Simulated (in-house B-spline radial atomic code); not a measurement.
# Tb¹²⁺: excited configurations in jj coupling

How much energy does it take to promote electrons of Tb¹²⁺ to other shells? Each configuration is solved by itself and compared with the reference.

Program: in-house B-spline radial atomic code version 1. Level of theory: Dirac-Hartree-Fock, average of configuration, Fermi nucleus, basis-set limit. These are calculated values, not measurements, unless marked.

## (1) The atom as given

```
element       : terbium (Z = 65)
charge        : +12
electrons     : 53
configuration : 1s2 2s2 2p6 3s2 3p6 3d10 4s2 4p6 4d10 4f-5 5s2
Hamiltonian   : Dirac-Coulomb
nucleus       : Fermi, rms radius 5.060 fm
```

In configurations, a minus sign after the shell means j = l − 1/2 and a plus sign j = l + 1/2; the count of electrons follows.

The run's settings:

```ini
Z = 65
electrons = 53.0
configuration = 1s2 2s2 2p6 3s2 3p6 3d10 4s2 4p6 4d10 4f-5 5s2
hamiltonian = dirac
method = hf
spin_polarised = False
nucleus = fermi
rms_radius = 5.06
mass_number = 159
atomic_mass = 158.925353707
speed_of_light = 137.035999084
```

This reference run was done before. Its total energy is -11671.076796 hartree, and its levels are (the highest eight at most):

| orbital | occupation | energy (eV) | <r> (bohr) |
| --- | --- | --- | --- |
| 3d5/2 | 6 | -1507.80 | 0.2175 |
| 4s1/2 | 2 | -650.44 | 0.5357 |
| 4p1/2 | 2 | -572.52 | 0.5469 |
| 4p3/2 | 4 | -531.41 | 0.5731 |
| 4d3/2 | 4 | -404.53 | 0.5968 |
| 4d5/2 | 6 | -387.66 | 0.6072 |
| 5s1/2 | 2 | -242.09 | 1.138 |
| 4f5/2 | 5 | -238.70 | 0.6622 |

## (2) Configuration 1s2 2s2 2p6 3s2 3p6 3d10 4s2 4p6 4d-4 4d+5 4f+5 5s2 7g+1

Changes to the settings of step 1:

```diff
@@ -2,3 +2,3 @@
 electrons = 53.0
-configuration = 1s2 2s2 2p6 3s2 3p6 3d10 4s2 4p6 4d10 4f-5 5s2
+configuration = 1s2 2s2 2p6 3s2 3p6 3d10 4s2 4p6 4d-4 4d+5 4f+5 5s2 7g+1
 hamiltonian = dirac
```

The program writes no log. Results of the run, from its result record (rounded, main fields):

```text
{
  "status": "converged",
  "iterations": 10,
  "energy [hartree]": {"total": -11658.2084395, "kinetic": 12752.2391807, "nuclear": -28196.5710609, "coulomb": 4026.43347197, "exact_exchange": -240.310031242},
  "breit [hartree]": {"gaunt": 12.21059, "retardation": -1.283929, "frequency_dependence": -0.1704919},
  "qed [hartree]": {"self_energy": 8.605047, "uehling": -1.410127, "wichmann_kroll": 0.04566506},
  "recoil [hartree]": 0.025932,
  "total_with_corrections [hartree]": -11640.1857525,
  "orbitals [hartree, bohr; first row names the columns]": [
    ["name", "occ", "eps", "<r>"],
    ["1s1/2", 2.0, -1932.1131, 0.021503],
    ["2s1/2", 2.0, -332.97393, 0.090872],
    ["2p1/2", 2.0, -316.15901, 0.075981],
    ["2p3/2", 4.0, -288.63233, 0.082884],
    ["3s1/2", 2.0, -83.429289, 0.23794],
    ["3p1/2", 2.0, -76.070312, 0.22795],
    ["3p3/2", 4.0, -70.328068, 0.24099],
    ["3d3/2", 4.0, -57.843012, 0.21326],
    ["3d5/2", 6.0, -56.682739, 0.21807],
    ["4s1/2", 2.0, -24.872342, 0.53302],
    ["4p1/2", 2.0, -21.828995, 0.54346],
    ["4p3/2", 4.0, -20.527987, 0.56927],
    ["4d3/2", 4.0, -15.438929, 0.59134],
    ["4d5/2", 5.0, -15.454914, 0.59903],
    ["4f7/2", 5.0, -9.5893099, 0.64791],
    ["5s1/2", 2.0, -9.5060672, 1.1143],
    ["7g9/2", 1.0, -1.7799554, 4.6636]
  ],
  "sum_r [bohr^k]": {"-1": 433.8062, "1": 24.68773, "2": 37.60333},
  "energy_minus_base [hartree]": 12.8683562,
  "energy_minus_base_with_corrections [hartree]": 12.8536939
}
```

Run time: 0.85 s. Hardware: 1 thread, shared host.

energy_minus_base is the energy less that of the reference run.

## (3) Configuration 1s2 2s2 2p6 3s2 3p6 3d10 4s2 4p6 4d10 4f-3 4f+2 5s2

Changes to the settings of step 2:

```diff
@@ -2,3 +2,3 @@
 electrons = 53.0
-configuration = 1s2 2s2 2p6 3s2 3p6 3d10 4s2 4p6 4d-4 4d+5 4f+5 5s2 7g+1
+configuration = 1s2 2s2 2p6 3s2 3p6 3d10 4s2 4p6 4d10 4f-3 4f+2 5s2
 hamiltonian = dirac
```

From the record:

```text
{
  "status": "converged",
  "iterations": 10,
  "energy [hartree]": {"total": -11670.8621404, "kinetic": 12764.6476154, "nuclear": -28276.2608445, "coulomb": 4082.77861048, "exact_exchange": -242.027521754},
  "breit [hartree]": {"gaunt": 12.22244, "retardation": -1.285213, "frequency_dependence": -0.1704318},
  "qed [hartree]": {"self_energy": 8.602995, "uehling": -1.409861, "wichmann_kroll": 0.0456565},
  "recoil [hartree]": 0.02592168,
  "total_with_corrections [hartree]": -11652.8306304,
  "orbitals [hartree, bohr; first row names the columns]": [
    ["name", "occ", "eps", "<r>"],
    ["1s1/2", 2.0, -1930.8688, 0.021503],
    ["2s1/2", 2.0, -331.73442, 0.090878],
    ["2p1/2", 2.0, -314.9053, 0.075986],
    ["2p3/2", 4.0, -287.39785, 0.082892],
    ["3s1/2", 2.0, -82.28091, 0.23806],
    ["3p1/2", 2.0, -74.967587, 0.2282],
    ["3p3/2", 4.0, -69.15376, 0.24107],
    ["3d3/2", 4.0, -56.764391, 0.21381],
    ["3d5/2", 6.0, -55.474529, 0.21767],
    ["4s1/2", 2.0, -23.916208, 0.53557],
    ["4p1/2", 2.0, -20.971684, 0.5467],
    ["4p3/2", 4.0, -19.579978, 0.57292],
    ["4d3/2", 4.0, -14.722051, 0.59704],
    ["4d5/2", 6.0, -14.360223, 0.60662],
    ["4f5/2", 3.0, -8.7365559, 0.66289],
    ["4f7/2", 2.0, -8.6653325, 0.66858],
    ["5s1/2", 2.0, -8.900085, 1.1381]
  ],
  "sum_r [bohr^k]": {"-1": 435.0322, "1": 20.8526, "2": 13.63016},
  "energy_minus_base [hartree]": 0.214655305,
  "energy_minus_base_with_corrections [hartree]": 0.20881596
}
```

Wall time 0.87 s (1 thread, shared host).

## (4) Configuration 1s2 2s2 2p6 3s2 3p6 3d10 4s2 4p6 4d10 4f-4 4f+1 5s2

Changes to the settings of step 3:

```diff
@@ -2,3 +2,3 @@
 electrons = 53.0
-configuration = 1s2 2s2 2p6 3s2 3p6 3d10 4s2 4p6 4d10 4f-3 4f+2 5s2
+configuration = 1s2 2s2 2p6 3s2 3p6 3d10 4s2 4p6 4d10 4f-4 4f+1 5s2
 hamiltonian = dirac
```

From the record:

```text
{
  "status": "converged",
  "iterations": 10,
  "energy [hartree]": {"total": -11670.9501688, "kinetic": 12764.7994835, "nuclear": -28276.8403551, "coulomb": 4083.80046178, "exact_exchange": -242.70975892},
  "breit [hartree]": {"gaunt": 12.22527, "retardation": -1.2852, "frequency_dependence": -0.1704224},
  "qed [hartree]": {"self_energy": 8.602812, "uehling": -1.409858, "wichmann_kroll": 0.04565639},
  "recoil [hartree]": 0.02592136,
  "total_with_corrections [hartree]": -11652.9159864,
  "orbitals [hartree, bohr; first row names the columns]": [
    ["name", "occ", "eps", "<r>"],
    ["1s1/2", 2.0, -1930.8597, 0.021503],
    ["2s1/2", 2.0, -331.72434, 0.090878],
    ["2p1/2", 2.0, -314.89568, 0.075986],
    ["2p3/2", 4.0, -287.38763, 0.082892],
    ["3s1/2", 2.0, -82.270917, 0.23806],
    ["3p1/2", 2.0, -74.974791, 0.22825],
    ["3p3/2", 4.0, -69.134209, 0.24105],
    ["3d3/2", 4.0, -56.78446, 0.21393],
    ["3d5/2", 6.0, -55.443858, 0.21759],
    ["4s1/2", 2.0, -23.910532, 0.53562],
    ["4p1/2", 2.0, -21.006551, 0.54678],
    ["4p3/2", 4.0, -19.555174, 0.57299],
    ["4d3/2", 4.0, -14.794971, 0.5969],
    ["4d5/2", 6.0, -14.304029, 0.6069],
    ["4f5/2", 4.0, -8.7550346, 0.6625],
    ["4f7/2", 1.0, -8.6440752, 0.66938],
    ["5s1/2", 2.0, -8.8986182, 1.1383]
  ],
  "sum_r [bohr^k]": {"-1": 435.0411, "1": 20.84812, "2": 13.62282},
  "energy_minus_base [hartree]": 0.126626926,
  "energy_minus_base_with_corrections [hartree]": 0.123459989
}
```

Wall time 0.88 s (1 thread, shared host).

## (5) Run with 1s2 2s2 2p6 3s2 3p6 3d10 4s2 4p6 4d10 4f-1 4f+4 5s2

Changes to the settings of step 4:

```diff
@@ -2,3 +2,3 @@
 electrons = 53.0
-configuration = 1s2 2s2 2p6 3s2 3p6 3d10 4s2 4p6 4d10 4f-4 4f+1 5s2
+configuration = 1s2 2s2 2p6 3s2 3p6 3d10 4s2 4p6 4d10 4f-1 4f+4 5s2
 hamiltonian = dirac
```

From the record:

```text
{
  "status": "converged",
  "iterations": 10,
  "energy [hartree]": {"total": -11670.8020155, "kinetic": 12764.4548543, "nuclear": -28275.5152376, "coulomb": 4082.45284348, "exact_exchange": -242.194475641},
  "breit [hartree]": {"gaunt": 12.21829, "retardation": -1.285233, "frequency_dependence": -0.1704499},
  "qed [hartree]": {"self_energy": 8.603345, "uehling": -1.409866, "wichmann_kroll": 0.04565665},
  "recoil [hartree]": 0.0259223,
  "total_with_corrections [hartree]": -11652.7743544,
  "orbitals [hartree, bohr; first row names the columns]": [
    ["name", "occ", "eps", "<r>"],
    ["1s1/2", 2.0, -1930.8807, 0.021503],
    ["2s1/2", 2.0, -331.74759, 0.090878],
    ["2p1/2", 2.0, -314.91766, 0.075985],
    ["2p3/2", 4.0, -287.41135, 0.082893],
    ["3s1/2", 2.0, -82.293467, 0.23806],
    ["3p1/2", 2.0, -74.945769, 0.22811],
    ["3p3/2", 4.0, -69.185534, 0.24112],
    ["3d3/2", 4.0, -56.717021, 0.21356],
    ["3d5/2", 6.0, -55.528687, 0.21783],
    ["4s1/2", 2.0, -23.922435, 0.53551],
    ["4p1/2", 2.0, -20.896934, 0.54659],
    ["4p3/2", 4.0, -19.624838, 0.57283],
    ["4d3/2", 4.0, -14.571581, 0.59739],
    ["4d5/2", 6.0, -14.468155, 0.60614],
    ["4f5/2", 1.0, -8.6951738, 0.6639],
    ["4f7/2", 4.0, -8.7034926, 0.66725],
    ["5s1/2", 2.0, -8.9015107, 1.138]
  ],
  "sum_r [bohr^k]": {"-1": 435.0207, "1": 20.85711, "2": 13.6367},
  "energy_minus_base [hartree]": 0.274780223,
  "energy_minus_base_with_corrections [hartree]": 0.265092027
}
```

It took 0.87 s on 1 thread, shared host.

## (6) All configurations in order

| net move | configuration | energy above the reference (eV) | with Breit, QED, recoil (eV) | largest <r> (bohr) |
| --- | --- | --- | --- | --- |
| 4f5/2 → 4f7/2 | 1s2 2s2 2p6 3s2 3p6 3d10 4s2 4p6 4d10 4f-4 4f+1 5s2 | 3.446 | 3.360 | 1.14 |
| 2×4f5/2 → 2×4f7/2 | 1s2 2s2 2p6 3s2 3p6 3d10 4s2 4p6 4d10 4f-3 4f+2 5s2 | 5.841 | 5.682 | 1.14 |
| 4×4f5/2 → 4×4f7/2 | 1s2 2s2 2p6 3s2 3p6 3d10 4s2 4p6 4d10 4f-1 4f+4 5s2 | 7.477 | 7.214 | 1.14 |
| 4d5/2, 5×4f5/2 → 5×4f7/2, 7g9/2 | 1s2 2s2 2p6 3s2 3p6 3d10 4s2 4p6 4d-4 4d+5 4f+5 5s2 7g+1 | 350.17 | 349.77 | 4.66 |

**Reading.** At the bottom stands 4f5/2 → 4f7/2 (3.446 eV), at the top 4d5/2, 5×4f5/2 → 5×4f7/2, 7g9/2 (350.17 eV). Koopmans' estimate of the ionisation threshold is 238.70 eV; 1 configuration exceeds it by over 2 % and could autoionise. These are averages over configurations, without correlation, not spectroscopic levels.
